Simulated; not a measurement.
# HfO2 (point on the way): single point

Aim: for HfO2 (point on the way), 5 runs in a chain (single point).

Program: an electronic-structure code. Level of theory: DFT PBEsol, scalar-relativistic, plane waves, PAW. These are calculated values, not measurements.

**1. The starting structure**

Symmetry: Pca2_1, No. 29, orthorhombic system. Conventional cell: a = 5.228 Å, b = 5.017 Å, c = 5.041 Å, α = 90.00°, β = 90.00°, γ = 90.00°. Hf (site symmetry 1) has 7 O at 2.03 to 2.23 Å as nearest neighbours. O (site symmetry 1) is surrounded by 3 Hf at 2.03 to 2.14 Å. O (site symmetry 1) has 4 Hf at 2.12 to 2.23 Å as nearest neighbours.

As a file:

```
Hf O
1.0
     5.22780    0.00000    0.00000
     0.00000    5.01726    0.00000
     0.00000    0.00000    5.04143
Hf O
4 8
Direct
  0.96707 0.73242 0.75264
  0.03293 0.26758 0.25263
  0.46707 0.26758 0.75264
  0.53293 0.73242 0.25263
  0.63199 0.92826 0.89023
  0.36801 0.07174 0.39022
  0.13199 0.07174 0.89023
  0.86801 0.92826 0.39022
  0.76597 0.45967 0.00114
  0.23403 0.54033 0.50114
  0.26597 0.54033 0.00114
  0.73403 0.45967 0.50114
```

**2. Single point: HfO2 (point on the way), no spin**

The input, input.yaml:

```yaml
crystal:
  lattice:
    - [5.227804, 0.0, 0.0]
    - [0.0, 5.017257, 0.0]
    - [0.0, 0.0, 5.041433]
  atoms:
    - { symbol: Hf, position: [0.9670660951, 0.7324189293, 0.7526350147] }
    - { symbol: Hf, position: [0.0329339049, 0.2675810707, 0.2526349155] }
    - { symbol: Hf, position: [0.4670660951, 0.2675810707, 0.7526350147] }
    - { symbol: Hf, position: [0.5329339049, 0.7324189293, 0.2526349155] }
    - { symbol: O, position: [0.6319919415, 0.928261, 0.890225061] }
    - { symbol: O, position: [0.3680080585, 0.071739, 0.3902249618] }
    - { symbol: O, position: [0.1319919415, 0.071739, 0.890225061] }
    - { symbol: O, position: [0.8680080585, 0.928261, 0.3902249618] }
    - { symbol: O, position: [0.7659650209, 0.4596690981, 0.0011399537] }
    - { symbol: O, position: [0.2340349791, 0.5403309019, 0.5011400528] }
    - { symbol: O, position: [0.2659650209, 0.5403309019, 0.0011399537] }
    - { symbol: O, position: [0.7340349791, 0.4596690981, 0.5011400528] }
scf:
  occupations: { method: fixed }
output:
  eigenvalues: true
  polarization: { axes: [b3] }
  write_density: true
  write_potential: true
  elf: true
  volumetric_format: npy
hamiltonian:
  xc: pbesol
basis:
  ecutwfc: 520
kpoints:
  mp_grid: { grid: [4, 4, 4] }
```

Started as:

```sh
$ dft run input.yaml --threads 4 --pin off --max-ram 8192MiB --backend cpu --events-out ev --progress --plain --runs-dir out
```

The log of the run (excerpt; [...] marks lines left out):

```text
Warning: RAYON_NUM_THREADS=4 ignored (pool sized by the plan → 4); use --threads N
[...]
Pseudopotentials: kind: paw
Pseudopotential: Hf, paw, valence charge 26, recommended cutoff 420 eV (normal), Hf.paw
Pseudopotential: O, paw, valence charge 6, recommended cutoff 420 eV (normal), O.paw
Functional definition: PBEsol
[...]
Crystal: 12 atoms, lattice volume = 132.233 Å³
Basis set: ecut = 520 eV, 3559 PW (Γ)
Bands: 92, of which v1, the nominal top of the filled ones, is band 76 counted from 1 (75 counted from 0)
Symmetry: 4 space group operations
Space group: Pca21 (ITA 29), of the structure as read, at distance tolerance 5.1e-5 Å
k-points: 27 of 64 (time reversal used)
[...]
SCF iter   1: F=—  HF=-66901.056209 eV  |F-HF|=—  |Δ(HF+E_count)|=         —  Δρ=1.82e-2  dr2=3.57e-1  ethr=1.77e-3  ⟨swp⟩=4.5  Hψ=6972  notcnv=0  defer=296
[...]
SCF iter   8: F=-66900.965374 eV  HF=-66900.965374 eV  |F-HF|=1.24e-8  |Δ(HF+E_count)|=   2.02e-7  Δρ=5.77e-6  dr2=3.78e-8  ethr=6.58e-11  ⟨swp⟩=9.3  Hψ=9707  notcnv=0
[...]
NSCF: frozen V_eff on 30 k-points
SCF converged after 8 iterations
Free energy (F): -66900.965374 eV
[...]
E sigma→0 (E₀):  -66900.965374 eV
Fermi energy:    14.977389 eV
[...]
--- Band table (eV; the first three rows and the last of 27) ---
[...]
--- Formal polarisation (Berry phase): one branch of a lattice of values; only differences between neighbouring runs are physical ---
  axis  mesh            electronic          ionic      p = total  spread (rad)  least overlap  resolved gap  δp at fixed H ≤   (phases in cycles; p mod 2; gap in eV; gap and δp judge the states as solved, not the mesh's step, its correction or the SCF's stop)
  b3    4×4×4          -0.77779960    73.66679672    72.88899713      0.091488         0.9365        4.5739           1.5e-5
  quantum along a1:   0.07906962 e/Å² =   126.683497 µC/cm²
  quantum along a2:   0.07588513 e/Å² =   121.581387 µC/cm²
  quantum along a3:   0.07625079 e/Å² =   122.167235 µC/cm²
```

It took 26 s on 4 threads of Intel Xeon at 2.70GHz, shared host; peak memory 1 GiB.

Density in a lattice plane of the grid's cell (edges 5.23 and 5.04 Å, at 0.072 of the third edge), which holds O.

Ten even steps from ' ' (0.07 e/Å³) to '@' (7.22 e/Å³):
```
..--++##**==..                ....              
..==%%@@%%++::              ......              
..--##%%##++::            ........              
  ::--====::..            ......                
    ........                                    
                                                
                                                
                                                
                  ..                            
              ..::--::..                        
            ..==**##++--..                ..    
            ::++@@@@%%==..              ......  
            ::++%%@@##--..              ........
            ..::====--::                  ......
              ........                          
                                                
                                                
                                                
      ..                                        
  ..::--::..                                    
```
Columns run along the first of these edges and rows up along the second, over one cell in 24 and 20 even steps from the bottom left corner. Atoms in the plane (fractional): O at (0.37, 0.39), O at (0.13, 0.89).

ELF in the same plane.

Ten even steps from '0' (0.03) to '9' (0.82):
```
998789983001468998630026
996358983001368999731027
997569972001247898731027
999999951011224677630026
789998620012212345310014
356664200011111111100001
012211000000000000000000
000000133321100000011211
100013578876410000235553
310026899999841001467876
410137998789962002689986
310038985369972003799986
210027996579972003789874
211015899999962003677642
221002689998741001344321
111000246665310000111111
000000011221000000000000
112332100000011211000000
467887531000135553200001
899999862001367886410014
```
Columns run along the first of these edges and rows up along the second, over one cell in 24 and 20 even steps from the bottom left corner. Atoms in the plane (fractional): O at (0.37, 0.39), O at (0.13, 0.89).

Both are smooth fields of the valence electrons: close to the nuclei they are not physical.

The highest ELF values outside the cores: 0.84 in the shell around O, 0.6 Å from O.

**3. Single point**

The input, input.yaml:

```yaml
crystal:
  lattice:
    - [5.227804, 0.0, 0.0]
    - [0.0, 5.017257, 0.0]
    - [0.0, 0.0, 5.041433]
  atoms:
    - { symbol: Hf, position: [0.9728677663, 0.736394807, 0.7534530361] }
    - { symbol: Hf, position: [0.0271322337, 0.263605193, 0.2534529369] }
    - { symbol: Hf, position: [0.4728677663, 0.263605193, 0.7534530361] }
    - { symbol: Hf, position: [0.5271322337, 0.736394807, 0.2534529369] }
    - { symbol: O, position: [0.6503990968, 0.9463264489, 0.918806022] }
    - { symbol: O, position: [0.3496009032, 0.0536735511, 0.4188059228] }
    - { symbol: O, position: [0.1503990968, 0.0536735511, 0.918806022] }
    - { symbol: O, position: [0.8496009032, 0.9463264489, 0.4188059228] }
    - { symbol: O, position: [0.7781749278, 0.4687531454, -0.0017590237] }
    - { symbol: O, position: [0.2218250722, 0.5312468546, 0.4982410755] }
    - { symbol: O, position: [0.2781749278, 0.5312468546, -0.0017590237] }
    - { symbol: O, position: [0.7218250722, 0.4687531454, 0.4982410755] }
scf:
  occupations: { method: fixed }
output:
  eigenvalues: true
  polarization: { axes: [b3] }
hamiltonian:
  xc: pbesol
basis:
  ecutwfc: 520
kpoints:
  mp_grid: { grid: [4, 4, 4] }
```

Started as:

```sh
$ dft run input.yaml --threads 4 --pin off --max-ram 8192MiB --backend cpu --events-out ev --progress --plain --runs-dir out
```

The log of the run (excerpt; [...] marks lines left out):

```text
Warning: RAYON_NUM_THREADS=4 ignored (pool sized by the plan → 4); use --threads N
[...]
Pseudopotentials: kind: paw
Pseudopotential: Hf, paw, valence charge 26, recommended cutoff 420 eV (normal), Hf.paw
Pseudopotential: O, paw, valence charge 6, recommended cutoff 420 eV (normal), O.paw
Functional definition: PBEsol
[...]
Crystal: 12 atoms, lattice volume = 132.233 Å³
Basis set: ecut = 520 eV, 3559 PW (Γ)
Bands: 92, of which v1, the nominal top of the filled ones, is band 76 counted from 1 (75 counted from 0)
Symmetry: 4 space group operations
Space group: Pca21 (ITA 29), of the structure as read, at distance tolerance 5.1e-5 Å
k-points: 27 of 64 (time reversal used)
[...]
SCF iter   1: F=—  HF=-66900.959092 eV  |F-HF|=—  |Δ(HF+E_count)|=         —  Δρ=1.79e-2  dr2=3.48e-1  ethr=1.77e-3  ⟨swp⟩=4.2  Hψ=6972  notcnv=0  defer=287
[...]
SCF iter   8: F=-66900.870885 eV  HF=-66900.870885 eV  |F-HF|=5.47e-9  |Δ(HF+E_count)|=   6.80e-8  Δρ=5.77e-6  dr2=4.03e-8  ethr=6.58e-11  ⟨swp⟩=9.9  Hψ=9539  notcnv=0
[...]
NSCF: frozen V_eff on 30 k-points
SCF converged after 8 iterations
Free energy (F): -66900.870885 eV
[...]
E sigma→0 (E₀):  -66900.870885 eV
Fermi energy:    15.028445 eV
[...]
--- Band table (eV; the first three rows and the last of 27) ---
[...]
--- Formal polarisation (Berry phase): one branch of a lattice of values; only differences between neighbouring runs are physical ---
  axis  mesh            electronic          ionic      p = total  spread (rad)  least overlap  resolved gap  δp at fixed H ≤   (phases in cycles; p mod 2; gap in eV; gap and δp judge the states as solved, not the mesh's step, its correction or the SCF's stop)
  b3    4×4×4           0.34785716    74.36823856    74.71609572      0.061040         0.9315        4.7442           1.4e-5
  quantum along a1:   0.07906962 e/Å² =   126.683497 µC/cm²
  quantum along a2:   0.07588513 e/Å² =   121.581387 µC/cm²
  quantum along a3:   0.07625079 e/Å² =   122.167235 µC/cm²
```

Run time: 26 s. Hardware: 4 threads of Intel Xeon at 2.70GHz, shared host; peak memory 0.86 GiB.

**4. Single point**

The input, input.yaml:

```yaml
crystal:
  lattice:
    - [5.227804, 0.0, 0.0]
    - [0.0, 5.017257, 0.0]
    - [0.0, 0.0, 5.041433]
  atoms:
    - { symbol: Hf, position: [0.9811609234, 0.7414425851, 0.7536216389] }
    - { symbol: Hf, position: [0.0188390766, 0.2585574149, 0.2536215397] }
    - { symbol: Hf, position: [0.4811609234, 0.2585574149, 0.7536216389] }
    - { symbol: Hf, position: [0.5188390766, 0.7414425851, 0.2536215397] }
    - { symbol: O, position: [0.6694476304, 0.9643845233, 0.946696108] }
    - { symbol: O, position: [0.3305523696, 0.0356154767, 0.4466960089] }
    - { symbol: O, position: [0.1694476304, 0.0356154767, 0.946696108] }
    - { symbol: O, position: [0.8305523696, 0.9643845233, 0.4466960089] }
    - { symbol: O, position: [0.7887589129, 0.4785100703, -0.0033177075] }
    - { symbol: O, position: [0.2112410871, 0.5214899297, 0.4966821933] }
    - { symbol: O, position: [0.2887589129, 0.5214899297, -0.0033177075] }
    - { symbol: O, position: [0.7112410871, 0.4785100703, 0.4966821933] }
scf:
  occupations: { method: fixed }
output:
  eigenvalues: true
  polarization: { axes: [b3] }
hamiltonian:
  xc: pbesol
basis:
  ecutwfc: 520
kpoints:
  mp_grid: { grid: [4, 4, 4] }
```

Started as:

```sh
$ dft run input.yaml --threads 4 --pin off --max-ram 8192MiB --backend cpu --events-out ev --progress --plain --runs-dir out
```

The log of the run (excerpt; [...] marks lines left out):

```text
Warning: RAYON_NUM_THREADS=4 ignored (pool sized by the plan → 4); use --threads N
[...]
Pseudopotentials: kind: paw
Pseudopotential: Hf, paw, valence charge 26, recommended cutoff 420 eV (normal), Hf.paw
Pseudopotential: O, paw, valence charge 6, recommended cutoff 420 eV (normal), O.paw
Functional definition: PBEsol
[...]
Crystal: 12 atoms, lattice volume = 132.233 Å³
Basis set: ecut = 520 eV, 3559 PW (Γ)
Bands: 92, of which v1, the nominal top of the filled ones, is band 76 counted from 1 (75 counted from 0)
Symmetry: 4 space group operations
Space group: Pca21 (ITA 29), of the structure as read, at distance tolerance 5.1e-5 Å
k-points: 27 of 64 (time reversal used)
[...]
SCF iter   1: F=—  HF=-66900.791142 eV  |F-HF|=—  |Δ(HF+E_count)|=         —  Δρ=1.80e-2  dr2=3.49e-1  ethr=1.77e-3  ⟨swp⟩=4.2  Hψ=6980  notcnv=0  defer=246
[...]
SCF iter   8: F=-66900.702745 eV  HF=-66900.702745 eV  |F-HF|=4.22e-9  |Δ(HF+E_count)|=   1.25e-9  Δρ=5.48e-6  dr2=3.89e-8  ethr=6.58e-11  ⟨swp⟩=9.8  Hψ=9363  notcnv=0
[...]
NSCF: frozen V_eff on 30 k-points
SCF converged after 8 iterations
Free energy (F): -66900.702745 eV
[...]
E sigma→0 (E₀):  -66900.702745 eV
Fermi energy:    14.989294 eV
[...]
--- Band table (eV; the first three rows and the last of 27) ---
[...]
--- Formal polarisation (Berry phase): one branch of a lattice of values; only differences between neighbouring runs are physical ---
  axis  mesh            electronic          ionic      p = total  spread (rad)  least overlap  resolved gap  δp at fixed H ≤   (phases in cycles; p mod 2; gap in eV; gap and δp judge the states as solved, not the mesh's step, its correction or the SCF's stop)
  b3    4×4×4          -0.49077546    75.01772452    74.52694906      0.047149         0.9246        4.6826           1.3e-5
  quantum along a1:   0.07906962 e/Å² =   126.683497 µC/cm²
  quantum along a2:   0.07588513 e/Å² =   121.581387 µC/cm²
  quantum along a3:   0.07625079 e/Å² =   122.167235 µC/cm²
```

Run time: 24 s. Hardware: 4 threads of Intel Xeon at 2.70GHz, shared host; peak memory 0.86 GiB.

[end of part 1 of 2]
